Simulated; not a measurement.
**B2W: a trial structure relaxed**

Where does B2W go from the start given, MgGa2 type (P6_3/mmc, No. 194)?

Method: DFT r2SCAN, scalar-relativistic, plane waves, PAW.

## (1) The structure to begin with

Symmetry: P6_3/mmc, No. 194, hexagonal system. The conventional cell has a = 3.428 Å, b = 3.428 Å, c = 5.511 Å, α = 90.00°, β = 90.00°, γ = 120.00°. Around B (site symmetry 3m) lie 4 B at 2.05 to 2.20 Å and 6 W at 2.27 to 2.58 Å. W (site symmetry -6m2) has 12 B at 2.27 to 2.58 Å as nearest neighbours.

As a file:

```cif
data_structure
_symmetry_space_group_name_H-M 'P6_3/mmc'
_symmetry_Int_Tables_number 194
_cell_length_a 3.4280
_cell_length_b 3.4280
_cell_length_c 5.5110
_cell_angle_alpha 90.000
_cell_angle_beta 90.000
_cell_angle_gamma 120.000
_cell_volume 56.09
loop_
_atom_site_label
_atom_site_type_symbol
_atom_site_symmetry_multiplicity
_atom_site_Wyckoff_symbol
_atom_site_fract_x
_atom_site_fract_y
_atom_site_fract_z
_atom_site_occupancy
B1 B 4 f 0.33333 0.66667 0.45000 1
W1 W 2 b 0.00000 0.00000 0.25000 1
```

## (2) Probe: one point at the start

input.yaml

```yaml
crystal:
  lattice:
    - [3.4280114999, 0.0, 0.0]
    - [-1.71400575, 2.9687450434, 0.0]
    - [0.0, 0.0, 5.5110228653]
  atoms:
    - { symbol: B, position: [0.3333333333, 0.6666666667, 0.45] }
    - { symbol: B, position: [0.6666666667, 0.3333333333, 0.95] }
    - { symbol: B, position: [0.3333333333, 0.6666666667, 0.05] }
    - { symbol: B, position: [0.6666666667, 0.3333333333, 0.55] }
    - { symbol: W, position: [0.0, 0.0, 0.25] }
    - { symbol: W, position: [0.0, 0.0, 0.75] }
basis:
  ecutwfc: 500
kpoints:
  mp_grid: { grid: [6, 6, 4] }
hamiltonian:
  xc: r2scan
scf:
  occupations: { method: gaussian, width: 0.1 }
  lower_state_search: "off"
output:
  forces: true
  stress: true
  eigenvalues: true
```

Command:

```sh
dft run input.yaml --threads 1 --pin off --max-ram 2560MiB --backend cpu --events-out ev --progress --plain --runs-dir out
```

Output (excerpt; [...] marks lines left out):

```text
Warning: RAYON_NUM_THREADS=1 ignored (pool sized by the plan → 1); use --threads N
[...]
Pseudopotentials: kind: paw
Pseudopotential: B, paw, valence charge 3, recommended cutoff 500 eV (meta_gga), B.paw
Pseudopotential: W, paw, valence charge 14, recommended cutoff 500 eV (meta_gga), W.paw
Functional definition: r2SCAN
[...]
Crystal: 6 atoms, lattice volume = 56.085 Å³
Basis set: ecut = 500 eV, 1413 PW (Γ), exchange–correlation on 108×108×180 points (64 copies of the dense FFT grid, shifted against one another)
Bands: 26, of which v1, the nominal top of the filled ones, is band 20 counted from 1 (19 counted from 0)
Symmetry: 24 space group operations
[...]
Free energy (F): -21417.635530 eV
[...]
E sigma→0 (E₀):  -21417.628262 eV
Entropy (-TS):   -0.014535 eV (-2.422 meV/atom)
Fermi energy:    19.054148 eV
[...]
--- Forces (eV/Å), atoms counted from 1 ---
  atom   1  B     -0.00000000    -0.00000000     1.30819315
  atom   2  B     -0.00000000     0.00000000     1.30819315
  atom   3  B     -0.00000000    -0.00000000    -1.30819315
  atom   4  B     -0.00000000     0.00000000    -1.30819315
  atom   5  W      0.00000000     0.00000000    -0.00000000
  atom   6  W      0.00000000    -0.00000000     0.00000000
[...]
--- Stress (GPa, compression-positive) ---
      -17.123800      -0.000000       0.000000
       -0.000000     -17.123800       0.000000
        0.000000       0.000000      15.156592
  P = ⅓ Tr σ = -6.3637 GPa (-63.637 kbar)
--- Band table (eV; the first three rows and the last of 21) ---
[... band rows left out ...]
[...]
```

Wall time 5.4 s (1 thread of an Arm CPU, shared host); peak memory 0.47 GiB.

The probe gives pressure -6.4 GPa, largest force 1.31 eV/Å, gap on this mesh none (metal). Stress or forces are large, so a loose relaxation on a coarse mesh comes first.

## (3) A loose first relaxation

Edit input.yaml of step 2 so:

```diff
@@ -25 +25,6 @@
   eigenvalues: true
+relax:
+  adjacent_minimum: "off"
+  f_tol: 0.04
+  max_steps: 70
+  cell: { stress_tol: 0.4 }
```

Command:

```sh
dft run input.yaml --threads 1 --pin off --max-ram 2560MiB --backend cpu --events-out ev --progress --plain --runs-dir out
```

Output:

```text
Warning: RAYON_NUM_THREADS=1 ignored (pool sized by the plan → 1); use --threads N
Engine: dft, aarch64-unknown-linux-gnu
Pseudopotentials: kind: paw
Pseudopotential: B, paw, valence charge 3, recommended cutoff 500 eV (meta_gga), B.paw
Pseudopotential: W, paw, valence charge 14, recommended cutoff 500 eV (meta_gga), W.paw
Functional definition: r2SCAN
  parameter k0 = 0.174
  parameter k1 = 0.065
  parameter a1 = 4.9479
  exchange = r2scan_x(k0 = k0, k1 = k1, a1 = a1)
  correlation = r2scan_c
Crystal: 6 atoms, lattice volume = 56.085 Å³
Basis set: ecut = 500 eV, 1413 PW (Γ), exchange–correlation on 108×108×180 points (64 copies of the dense FFT grid, shifted against one another)
Bands: 26, of which v1, the nominal top of the filled ones, is band 20 counted from 1 (19 counted from 0)
Symmetry: 24 space group operations
Space group: P63/mmc (ITA 194), of the structure as read, at distance tolerance 3.8e-5 Å
k-points: 21 of 144
Non-local potential: B, projectors of the file, l = 0: 2, l = 1: 2, l = 2: 1
Non-local potential: W, projectors of the file, l = 0: 3, l = 1: 2, l = 2: 2, l = 3: 1
PAW form: soft (Blöchl's): semilocal exchange-correlation on the pseudo side does not see the compensation charge
PAW frozen core: B, regenerated for the run's functional (the file was generated under x = pbe(κ = 0.804, μ = 0.2195149727645171), c = pbe(β = 0.06672455060314922))
PAW frozen core: W, regenerated for the run's functional (the file was generated under x = pbe(κ = 0.804, μ = 0.2195149727645171), c = pbe(β = 0.06672455060314922))
PAW one-centre angular grid: B, 302 points (default); XC on 160 Gauss nodes
PAW one-centre angular grid: W, 590 points (default); XC on 160 Gauss nodes
Initial density: superposition of atomic densities (neutral atoms: chi_scale 0, normalization atom), corrected by the library's trained network
Initial wavefunctions: pseudopotential atomic-orbital guess
Functional: x = r2scan, c = r2scan; τ floored in thin density (d = 2e-4 eV/Å³)
SCF iter   1: F=-21417.376535 eV  HF=-21417.602491 eV  |F-HF|=2.26e-1  |Δ(HF+E_count)|=         —  Δρ=2.28e-2  dr2=4.43e-1  dr2_τ=5.04e-1  ethr=1.77e-3  ⟨swp⟩=5.8  Hψ=2580  notcnv=0
preconditioner: auto → Kerker (q_TF=auto, 2.579 Å⁻¹)  [metal: Δε(μ)=0.044 eV  Ē_g=8.585 eV  σ=0.100 eV  W_gap=0.24  n_scr=22 (ndim 8)  ℏωp=24.3 eV  f_vac=0.000  D(μ)=2.54/eV (n_scr^D=22)]
SCF iter   2: F=-21417.615025 eV  HF=-21417.638906 eV  |F-HF|=2.39e-2  |Δ(HF+E_count)|=   3.64e-2  Δρ=8.33e-3  dr2=4.51e-2  dr2_τ=8.52e-3  ethr=1.11e-3  ⟨swp⟩=2.5  Hψ=1041  notcnv=0  defer=26
SCF iter   3: F=-21417.635240 eV  HF=-21417.635084 eV  |F-HF|=1.56e-4  |Δ(HF+E_count)|=   3.82e-3  Δρ=2.24e-3  dr2=1.99e-3  dr2_τ=6.70e-5  ethr=1.13e-4  ⟨swp⟩=2.0  Hψ=797  notcnv=0  defer=26
SCF iter   4: F=-21417.635496 eV  HF=-21417.635464 eV  |F-HF|=3.15e-5  |Δ(HF+E_count)|=   3.81e-4  Δρ=4.36e-4  dr2=1.17e-4  dr2_τ=4.87e-6  ethr=4.98e-6  ⟨swp⟩=2.3  Hψ=892  notcnv=0  defer=26
SCF iter   5: F=-21417.635527 eV  HF=-21417.635519 eV  |F-HF|=8.29e-6  |Δ(HF+E_count)|=   5.42e-5  Δρ=1.18e-4  dr2=8.19e-6  dr2_τ=8.93e-7  ethr=2.91e-7  ⟨swp⟩=2.0  Hψ=852  notcnv=0  defer=26
SCF iter   6: F=-21417.635529 eV  HF=-21417.635529 eV  |F-HF|=6.38e-7  |Δ(HF+E_count)|=   1.00e-5  Δρ=4.78e-5  dr2=1.09e-6  dr2_τ=2.18e-8  ethr=2.05e-8  ⟨swp⟩=2.1  Hψ=814  notcnv=0  defer=26
SCF iter   7: F=-21417.635530 eV  HF=-21417.635530 eV  |F-HF|=4.81e-9  |Δ(HF+E_count)|=   1.09e-6  Δρ=8.46e-6  dr2=2.80e-8  dr2_τ=3.04e-9  ethr=2.50e-10  ⟨swp⟩=8.0  Hψ=2692  notcnv=0
SCF 1 converged in 7 iterations: F = -21417.635530 eV  dr2 = 2.80e-8
relax step   1: F+E_penalty+E_count = -21417.63552971 eV  Δ(F+E_penalty+E_count) = +0.000e0 eV  max|allowed force component| = 1.308e0 eV/Å  Δτ_max = 0.0000 Å  P = -6.364 GPa  Ω = 56.085 Å³  (7 SCF iters, dr2 threshold 1.00e-7 eV, accepted)
Crystal: 6 atoms, lattice volume = 54.844 Å³
Basis set: ecut = 500 eV, 1377 PW (Γ), exchange–correlation on 108×108×180 points (64 copies of the dense FFT grid, shifted against one another)
Initial density: handed on by an earlier stage of this run
Initial wavefunctions: those handed on with the density
iter 1 solved again at ethr=5.61e-4 eV; its pass at ethr=3.10e-3 eV (dr2=2.24e-1 eV) is discarded
SCF iter   1: F=-21418.659744 eV  HF=-21418.662030 eV  |F-HF|=2.29e-3  |Δ(HF+E_count)|=         —  Δρ=1.77e-2  dr2=2.25e-1  dr2_τ=1.98e-1  ethr=5.61e-4  ⟨swp⟩=1.0  Hψ=3617  notcnv=0
preconditioner: auto → Kerker (q_TF=auto, 2.588 Å⁻¹)  [metal: Δε(μ)=0.043 eV  Ē_g=9.011 eV  σ=0.100 eV  W_gap=0.23  n_scr=22 (ndim 8)  ℏωp=24.6 eV  f_vac=0.000  D(μ)=3.50/eV (n_scr^D=36)]
SCF iter   2: F=-21418.759456 eV  HF=-21418.775962 eV  |F-HF|=1.65e-2  |Δ(HF+E_count)|=   1.14e-1  Δρ=9.36e-3  dr2=4.52e-2  dr2_τ=3.20e-3  ethr=5.61e-4  ⟨swp⟩=2.7  Hψ=1063  notcnv=0
SCF iter   3: F=-21418.774528 eV  HF=-21418.774533 eV  |F-HF|=5.99e-6  |Δ(HF+E_count)|=   1.43e-3  Δρ=2.68e-3  dr2=2.63e-3  dr2_τ=2.84e-4  ethr=1.13e-4  ⟨swp⟩=2.0  Hψ=831  notcnv=0
SCF iter   4: F=-21418.774837 eV  HF=-21418.774801 eV  |F-HF|=3.59e-5  |Δ(HF+E_count)|=   2.68e-4  Δρ=5.70e-4  dr2=1.39e-4  dr2_τ=4.90e-5  ethr=6.59e-6  ⟨swp⟩=2.6  Hψ=1056  notcnv=0
SCF iter   5: F=-21418.774852 eV  HF=-21418.774850 eV  |F-HF|=1.78e-6  |Δ(HF+E_count)|=   4.90e-5  Δρ=1.28e-4  dr2=7.60e-6  dr2_τ=4.47e-7  ethr=3.48e-7  ⟨swp⟩=2.3  Hψ=804  notcnv=0
SCF iter   6: F=-21418.774853 eV  HF=-21418.774853 eV  |F-HF|=8.21e-8  |Δ(HF+E_count)|=   2.91e-6  Δρ=3.16e-5  dr2=6.01e-7  dr2_τ=1.62e-8  ethr=1.50e-9  ⟨swp⟩=7.4  Hψ=2707  notcnv=0
SCF iter   7: F=-21418.774853 eV  HF=-21418.774853 eV  |F-HF|=5.89e-9  |Δ(HF+E_count)|=   2.04e-7  Δρ=8.00e-6  dr2=3.77e-8  dr2_τ=1.51e-9  ethr=1.50e-9  ⟨swp⟩=4.5  Hψ=1879  notcnv=0
SCF 2 converged in 7 iterations: F = -21418.774853 eV  dr2 = 3.77e-8
relax step   2: F+E_penalty+E_count = -21418.77485340 eV  Δ(F+E_penalty+E_count) = -1.139e0 eV  max|allowed force component| = 1.765e0 eV/Å  Δτ_max = 0.0399 Å  P = -5.006 GPa  Ω = 54.844 Å³  energy of the carried Pulay correction = +5.091e-4 eV  (7 SCF iters, dr2 threshold 6.00e-7 eV, accepted)
Crystal: 6 atoms, lattice volume = 52.389 Å³
Basis set: ecut = 500 eV, 1319 PW (Γ), exchange–correlation on 108×108×180 points (64 copies of the dense FFT grid, shifted against one another)
iter 1 solved again at ethr=1.49e-3 eV; its pass at ethr=3.10e-3 eV (dr2=5.97e-1 eV) is discarded
SCF iter   1: F=-21419.990879 eV  HF=-21420.208564 eV  |F-HF|=2.18e-1  |Δ(HF+E_count)|=         —  Δρ=2.70e-2  dr2=5.96e-1  dr2_τ=3.15e-1  ethr=1.49e-3  ⟨swp⟩=1.0  Hψ=3654  notcnv=0
preconditioner: auto → Resta (q_TF=auto, 2.608 Å⁻¹)  ε∞=8.0  [insulator: Δε(μ)=0.100 eV  Ē_g=9.481 eV  σ=0.100 eV  W_gap=0.51  n_scr=22 (ndim 8)  ℏωp=25.1 eV  f_vac=0.000  D(μ)=1.49/eV (n_scr^D=4)  ε∞_Penn≈8.0]
SCF iter   2: F=-21420.244968 eV  HF=-21420.292589 eV  |F-HF|=4.76e-2  |Δ(HF+E_count)|=   8.40e-2  Δρ=1.16e-2  dr2=9.08e-2  dr2_τ=9.27e-3  ethr=1.49e-3  ⟨swp⟩=2.7  Hψ=1032  notcnv=0
preconditioner: auto → Kerker (q_TF=auto, 2.608 Å⁻¹)  [metal: Δε(μ)=0.082 eV  Ē_g=9.381 eV  σ=0.100 eV  W_gap=0.41  n_scr=22 (ndim 8)  ℏωp=25.1 eV  f_vac=0.000  D(μ)=1.46/eV (n_scr^D=4)]
SCF iter   3: F=-21420.275055 eV  HF=-21420.277114 eV  |F-HF|=2.06e-3  |Δ(HF+E_count)|=   1.55e-2  Δρ=3.40e-3  dr2=5.78e-3  dr2_τ=3.50e-4  ethr=2.27e-4  ⟨swp⟩=2.2  Hψ=958  notcnv=0  defer=4
SCF iter   4: F=-21420.275949 eV  HF=-21420.276043 eV  |F-HF|=9.49e-5  |Δ(HF+E_count)|=   1.07e-3  Δρ=7.77e-4  dr2=3.32e-4  dr2_τ=1.05e-4  ethr=1.45e-5  ⟨swp⟩=2.6  Hψ=1059  notcnv=0  defer=4
SCF iter   5: F=-21420.276058 eV  HF=-21420.276050 eV  |F-HF|=8.09e-6  |Δ(HF+E_count)|=   6.20e-6  Δρ=2.41e-4  dr2=2.13e-5  dr2_τ=6.89e-7  ethr=8.31e-7  ⟨swp⟩=2.2  Hψ=777  notcnv=0  defer=4
SCF iter   6: F=-21420.276061 eV  HF=-21420.276061 eV  |F-HF|=4.82e-7  |Δ(HF+E_count)|=   1.09e-5  Δρ=4.64e-5  dr2=7.38e-7  dr2_τ=7.07e-8  ethr=5.33e-8  ⟨swp⟩=2.2  Hψ=861  notcnv=0  defer=4
SCF iter   7: F=-21420.276061 eV  HF=-21420.276061 eV  |F-HF|=1.37e-8  |Δ(HF+E_count)|=   6.04e-7  Δρ=6.12e-6  dr2=1.27e-8  dr2_τ=2.28e-9  ethr=1.50e-9  ⟨swp⟩=7.6  Hψ=2373  notcnv=0
SCF 3 converged in 7 iterations: F = -21420.276061 eV  dr2 = 1.27e-8
relax step   3: F+E_penalty+E_count = -21420.27606124 eV  Δ(F+E_penalty+E_count) = -1.501e0 eV  max|allowed force component| = 1.459e0 eV/Å  Δτ_max = 0.0965 Å  P = +2.364 GPa  Ω = 52.389 Å³  energy of the carried Pulay correction = +1.550e-3 eV  (7 SCF iters, dr2 threshold 6.00e-7 eV, accepted)
[... from here on, the SCF cycles and remarks between the steps are left out ...]
relax step   4: F+E_penalty+E_count = -21420.88476101 eV  Δ(F+E_penalty+E_count) = -6.087e-1 eV  max|allowed force component| = 1.705e-1 eV/Å  Δτ_max = 0.1559 Å  P = -5.679 GPa  Ω = 53.137 Å³  energy of the carried Pulay correction = +1.228e-3 eV  (6 SCF iters, dr2 threshold 6.00e-7 eV, accepted)
relax step   5: F+E_penalty+E_count = -21420.95226288 eV  Δ(F+E_penalty+E_count) = -6.750e-2 eV  max|allowed force component| = 2.958e-3 eV/Å  Δτ_max = 0.0165 Å  P = +5.151 GPa  Ω = 51.552 Å³  energy of the carried Pulay correction = +1.916e-3 eV  (6 SCF iters, dr2 threshold 6.00e-7 eV, accepted)
relax step   6: F+E_penalty+E_count = -21420.97117388 eV  Δ(F+E_penalty+E_count) = -1.891e-2 eV  max|allowed force component| = 1.689e-1 eV/Å  Δτ_max = 0.0173 Å  P = -2.046 GPa  Ω = 52.710 Å³  energy of the carried Pulay correction = +1.411e-3 eV  (7 SCF iters, dr2 threshold 6.00e-7 eV, accepted)
relax step   7: F+E_penalty+E_count = -21421.00933753 eV  Δ(F+E_penalty+E_count) = -3.816e-2 eV  max|allowed force component| = 1.509e-1 eV/Å  Δτ_max = 0.0013 Å  P = -4.474 GPa  Ω = 53.264 Å³  energy of the carried Pulay correction = +1.174e-3 eV  (7 SCF iters, dr2 threshold 6.00e-7 eV, accepted)
relax step   8: F+E_penalty+E_count = -21421.02444881 eV  Δ(F+E_penalty+E_count) = -1.511e-2 eV  max|allowed force component| = 1.975e-2 eV/Å  Δτ_max = 0.0177 Å  P = -1.440 GPa  Ω = 52.755 Å³  energy of the carried Pulay correction = +1.392e-3 eV  (6 SCF iters, dr2 threshold 6.00e-7 eV, accepted)
relax step   9: F+E_penalty+E_count = -21421.02542466 eV  Δ(F+E_penalty+E_count) = -9.758e-4 eV  max|allowed force component| = 6.466e-4 eV/Å  Δτ_max = 0.0021 Å  P = +0.099 GPa  Ω = 52.537 Å³  energy of the carried Pulay correction = +1.486e-3 eV  (5 SCF iters, dr2 threshold 6.00e-7 eV, accepted)
relax step  10: F+E_penalty+E_count = -21421.02578737 eV  Δ(F+E_penalty+E_count) = -3.627e-4 eV  max|allowed force component| = 5.247e-5 eV/Å  Δτ_max = 0.0001 Å  P = -0.056 GPa  Ω = 52.546 Å³  energy of the carried Pulay correction = +1.482e-3 eV  (4 SCF iters, dr2 threshold 6.00e-7 eV, accepted)
relax step  11: F+E_penalty+E_count = -21421.03422553 eV  Δ(F+E_penalty+E_count) = -8.438e-3 eV  max|allowed force component| = 5.319e-5 eV/Å  Δτ_max = 0.0000 Å  P = +0.100 GPa  Ω = 52.546 Å³  stress off target by 4.36e-1 GPa  SCF on the basis re-selected at this cell (its energy is not comparable with the rows above)  (5 SCF iters)
relax step  12: F+E_penalty+E_count = -21421.03431559 eV  Δ(F+E_penalty+E_count) = -9.007e-5 eV  max|allowed force component| = 1.856e-6 eV/Å  Δτ_max = 0.0000 Å  P = +0.005 GPa  Ω = 52.568 Å³  energy of the carried Pulay correction = -1.099e-5 eV  (4 SCF iters, dr2 threshold 4.75e-7 eV, accepted)
iter 1 solved again at ethr=9.08e-9 eV; its pass at ethr=3.10e-3 eV (dr2=3.63e-6 eV) is discarded
SCF iter   1: F=-21421.034341 eV  HF=-21421.034341 eV  |F-HF|=1.41e-8  |Δ(HF+E_count)|=         —  Δρ=7.35e-6  dr2=2.01e-8  dr2_τ=1.04e-8  ethr=9.08e-9  ⟨swp⟩=4.0  Hψ=4313  notcnv=0
preconditioner: auto → Resta (q_TF=auto, 2.607 Å⁻¹)  ε∞=8.4  [insulator: Δε(μ)=0.197 eV  Ē_g=9.193 eV  σ=0.100 eV  W_gap=0.75  n_scr=22 (ndim 8)  ℏωp=25.1 eV  f_vac=0.000  D(μ)=1.68/eV (n_scr^D=4)  ε∞_Penn≈8.4]
SCF iter   2: F=-21421.034341 eV  HF=-21421.034341 eV  |F-HF|=5.60e-9  |Δ(HF+E_count)|=   1.12e-8  Δρ=4.59e-6  dr2=8.93e-9  dr2_τ=5.41e-10  ethr=5.01e-11  ⟨swp⟩=2.0  Hψ=781  notcnv=0
SCF iter   3: F=-21421.034341 eV  HF=-21421.034341 eV  |F-HF|=2.62e-10  |Δ(HF+E_count)|=   8.11e-9  Δρ=7.22e-7  dr2=1.02e-10  dr2_τ=2.84e-11  ethr=9.60e-12  ⟨swp⟩=4.8  Hψ=2519  notcnv=0
SCF 13 converged in 3 iterations: F = -21421.034341 eV  dr2 = 1.02e-10
relax step  13: F+E_penalty+E_count = -21421.03434070 eV  Δ(F+E_penalty+E_count) = -2.511e-5 eV  max|allowed force component| = 1.946e-6 eV/Å  Δτ_max = 0.0000 Å  P = +0.005 GPa  Ω = 52.568 Å³  stress off target by 1.11e-2 GPa  SCF on the basis re-selected at this cell (its energy is not comparable with the rows above)  (3 SCF iters)
basis re-selected at this cell: Δ(F+E_penalty+E_count) = -2.511e-5 eV, ΔP = +0.000 GPa vs the last step (what re-selecting the basis moved, of the pressure what is left beyond the Pulay correction that the steps carried, after the strain that the cell walked since its last selection, with what the two solves' SCF thresholds leave and, on support functions, any second-order correction that the steps lacked; it is no measure of the basis error at this ecutwfc). This SCF's stress stands 1.11e-2 GPa from its target on what of the cell is left free (relax.cell.stress_tol is 4.00e-1 GPa) and its largest allowed force component is 1.95e-6 eV/Å (relax.f_tol is 4.00e-2 eV/Å): within both
SCF converged after 3 iterations
Free energy (F): -21421.034341 eV
Harris-Foulkes:  -21421.034341 eV  (|F-HF|=2.62e-10)
Internal energy: -21421.025957 eV  (E = F + TS)
E sigma→0 (E₀):  -21421.030149 eV
Entropy (-TS):   -0.008384 eV (-1.397 meV/atom)
Fermi energy:    20.594573 eV
--- Per-component energies (eV) ---
  E_band       = -136.723094
  E_kinetic    = 1113.803383
  E_local      = -1386.718031  (includes V_loc(G=0)·N_el)
  E_nonlocal   = 46.219672
  E_hartree    = 513.554805
  E_xc         = -628.676152
  E_vxc        = -692.698231  (∫ρ·V_xc dr)
  E_paw        = -17507.884631  (= ΣΔE_a)
  E_vpaw       = -279.636376  (= ΣTr[D̂ρ^β])
  E_aug_tail   = -0.000104  (compensation charges beyond the density's cutoff)
  E_vtau       = 35.197095  (kinetic-family band-sum trace: ∫τ·v_τ [+ j·A + Jᵃ·Aᵃ] dr)
  E_ewald      = -3570.075233
  E_core_change = -1.249666  (= ΣΔE_core)
  E_smearing   = -0.008384  (= −TS)
  E_closure    = 0.000000  (closes the sum)
  Σ components = -21421.034341   (vs F -21421.034341, Δ=0.00e0)
--- Forces (eV/Å), atoms counted from 1 ---
  atom   1  B      0.00000000     0.00000000     0.00000195
  atom   2  B     -0.00000000    -0.00000000     0.00000195
  atom   3  B      0.00000000     0.00000000    -0.00000195
  atom   4  B     -0.00000000    -0.00000000    -0.00000195
  atom   5  W      0.00000000    -0.00000000     0.00000000
  atom   6  W      0.00000000     0.00000000     0.00000000
  max |Σ_I F_I| component: 3.70e-17 eV/Å
--- Stress (GPa, compression-positive) ---
        0.001535       0.000000      -0.000000
       -0.000000       0.001535       0.000000
        0.000000       0.000000       0.011142
  P = ⅓ Tr σ = 0.0047 GPa (0.047 kbar)
--- Band table (eV; the first three rows and the last of 21) ---
  k-point 0: bands = ["-56.3418", "-56.3373", "-20.2646", "-20.0920", "-19.7055", "-19.7055", "-19.6926", "-19.6926", "3.7892", "6.4095", "9.3150", "14.6405", "15.6369", "15.6369", "15.8312", "18.4097", "18.4097", "18.4207", "18.4207", "18.4492", "18.4492", "19.5715", "21.2299", "21.2299", "23.0907", "23.0907"]
  k-point 1: bands = ["-56.3412", "-56.3380", "-20.2397", "-20.1176", "-19.7036", "-19.7036", "-19.6945", "-19.6945", "4.0447", "5.7622", "10.1716", "13.4907", "15.8194", "15.8194", "16.7869", "17.2441", "17.2441", "18.6818", "18.6818", "19.1010", "19.8411", "19.8411", "20.5180", "20.5180", "22.5729", "22.5729"]
  k-point 2: bands = ["-56.3396", "-56.3396", "-20.1790", "-20.1790", "-19.6991", "-19.6991", "-19.6991", "-19.6991", "4.7622", "4.7622", "11.7921", "11.7921", "16.3613", "16.3613", "16.3613", "16.3613", "18.0293", "18.0293", "19.4332", "19.4332", "19.4332", "19.4332", "21.3253", "21.3253", "21.3253", "21.3253"]
  k-point 20: bands = ["-56.2914", "-56.2914", "-20.1392", "-20.1392", "-20.1392", "-20.1392", "-20.0482", "-20.0482", "9.5225", "9.5225", "9.5225", "9.5225", "11.4513", "11.4513", "15.0841", "15.0841", "15.0841", "15.0841", "21.8346", "21.8346", "21.8980", "21.8980", "21.8980", "21.8980", "26.5576", "26.5576"]
--- Relaxed structure (11 steps of the walk, 11 accepted, 2 SCFs on fresh bases) ---
  F+E_penalty+E_count = -21421.03434070 eV   max|allowed force component| = 1.946e-6 eV/Å   (the final SCF, on the basis selected at the relaxed cell)
  cell:  # Å, volume = 52.5684 Å³
    - [2.998394903394521, 2.524958601507472e-11, -5.331365474980944e-29]
    - [-1.4991974517191275, 2.5966861569048185, -5.482848797838815e-18]
    - [4.000387951584194e-34, -1.0178073445310991e-17, 6.751749115734536]
  atoms:
    - { symbol: B, position: [0.3333333333333333, 0.6666666666666667, 0.4999999642442701] }
    - { symbol: B, position: [0.6666666666666665, 0.3333333333333333, 0.9999999642442698] }
    - { symbol: B, position: [0.3333333333333333, 0.6666666666666667, 3.575572987583825e-8] }
    - { symbol: B, position: [0.6666666666666665, 0.3333333333333333, 0.5000000357557297] }
    - { symbol: W, position: [1.7333369499485123e-33, 3.274080905458301e-33, 0.24999999999999997] }
    - { symbol: W, position: [-1.3481509610710651e-33, -3.851859888774472e-33, 0.7499999999999999] }
```

It took 66 s on 1 thread of an Arm CPU, shared host; peak memory 0.48 GiB.

The steps of the relaxation:

```
step  energy from step 1 (eV/cell)  largest force component (eV/Å)  pressure (GPa)  volume (Å³)
   1                        0.0000                          1.3082           -6.36        56.09
   2                       -1.1393                          1.7648           -5.01        54.84
   3                       -2.6405                          1.4595            2.36        52.39
   4                       -3.2492                          0.1705           -5.68        53.14
   5                       -3.3167                          0.0030            5.15        51.55
   6                       -3.3356                          0.1689           -2.05        52.71
   7                       -3.3738                          0.1509           -4.47        53.26
   8                       -3.3889                          0.0197           -1.44        52.76
   9                       -3.3899                          0.0006            0.10        52.54
  10                       -3.3903                          0.0001           -0.06        52.55
  11                       -3.3987                          0.0001            0.10        52.55
  12                       -3.3988                          0.0000            0.00        52.57
  13                       -3.3988                          0.0000            0.00        52.57
```

Step 1 is the start. Steps 11, 13 each repeat the geometry before them on a plane-wave basis chosen anew, so the energy can jump there without any move.

|  | before | after | change |
| --- | --- | --- | --- |
| a (Å) | 3.428 | 2.998 | -12.5 % |
| b (Å) | 3.428 | 2.998 | -12.5 % |
| c (Å) | 5.511 | 6.752 | +22.5 % |
| volume (Å³/atom) | 9.35 | 8.76 | -6.3 % |
| shortest distance (Å) | 2.054 | 1.731 | -15.7 % |
| space group (0.01 Å) | P6_3/mmc | P6/mmm | changed |

(Continued in part 2 of 2.)
